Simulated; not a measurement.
CH₇BOSSi, SMILES B[SiH](O)SC, vertical energies of changing the electron count

Computed with an electronic-structure code, Python API.

Script `ch7bossi_ip.py`:
```python
'''Vertical ionisation energy and electron affinity of CH7BOSSi.'''

import dft as az


def single_point(molecule, charge=0, unpaired=0):
    calc = (
        molecule.calculation()
        .basis(gaussian='def2-SVPD')
        .functional('cam_b3lyp')
    )
    if charge:
        calc = calc.charge(charge)
    if unpaired:
        calc = calc.spin('collinear', total=unpaired)
    report = calc.run(threads=1).report
    if report['published_state_doubts']:
        print('  doubts:', report['published_state_doubts'])
    return report['free_energy_ev']

geometry_ang = [
    ('B', [-1.4954, -0.0927, 1.0985]),
    ('Si', [-0.2722, -1.09, 0.0548]),
    ('O', [1.1902, -1.1817, 0.8865]),
    ('S', [0.1128, -0.1736, -1.881]),
    ('C', [0.8941, 1.2815, -1.2505]),
    ('H', [-2.0203, 0.9455, 0.6244]),
    ('H', [-1.8178, -0.3934, 2.1782]),
    ('H', [-0.7688, -2.4254, -0.1389]),
    ('H', [1.0315, -1.729, 1.7336]),
    ('H', [1.823, 0.9956, -0.678]),
    ('H', [0.2162, 1.8536, -0.5267]),
    ('H', [1.1835, 1.9544, -2.0667]),
]
ch7bossi = az.Crystal.molecule()
for symbol, xyz in geometry_ang:
    ch7bossi = ch7bossi.atom(symbol, xyz)

# total-energy differences at one geometry
parent = single_point(ch7bossi, 0, 0)
cation = single_point(ch7bossi, 1, 1)
print(f'E(N)   = {parent:.5f} eV')
print(f'E(N-1) = {cation:.5f} eV  (1 unpaired)')
print(f'vertical ionisation energy {cation - parent:.3f} eV')
anion = single_point(ch7bossi, -1, 1)
print(f'E(N+1) = {anion:.5f} eV  (1 unpaired)')
print(f'vertical electron affinity {parent - anion:.3f} eV' + ('' if anion < parent else ' (unbound in this basis)'))
print(f'fundamental gap IP - EA = {cation + anion - 2 * parent:.3f} eV')
```

```console
$ python ch7bossi_ip.py
E(N)   = -22577.75032 eV
E(N-1) = -22568.84572 eV  (1 unpaired)
vertical ionisation energy 8.905 eV
E(N+1) = -22578.72453 eV  (1 unpaired)
vertical electron affinity 0.974 eV
fundamental gap IP - EA = 7.930 eV
```

At this unrelaxed geometry removing an electron costs 8.90 eV and adding one releases 0.97 eV.

Total energies depend on the basis set; only differences at equal settings carry meaning. The geometry is a force-field or estimated start, not a minimum of this method, and the basis set is short of its limit. All parts are taken at fixed geometry, without zero-point energy. At an unrelaxed start these energies can be a whole eV from those at the minimum, and a small affinity can change sign. Timing: 61 s on 1 thread of Arm Neoverse V1, on a shared host, peak memory 0.8 GiB.
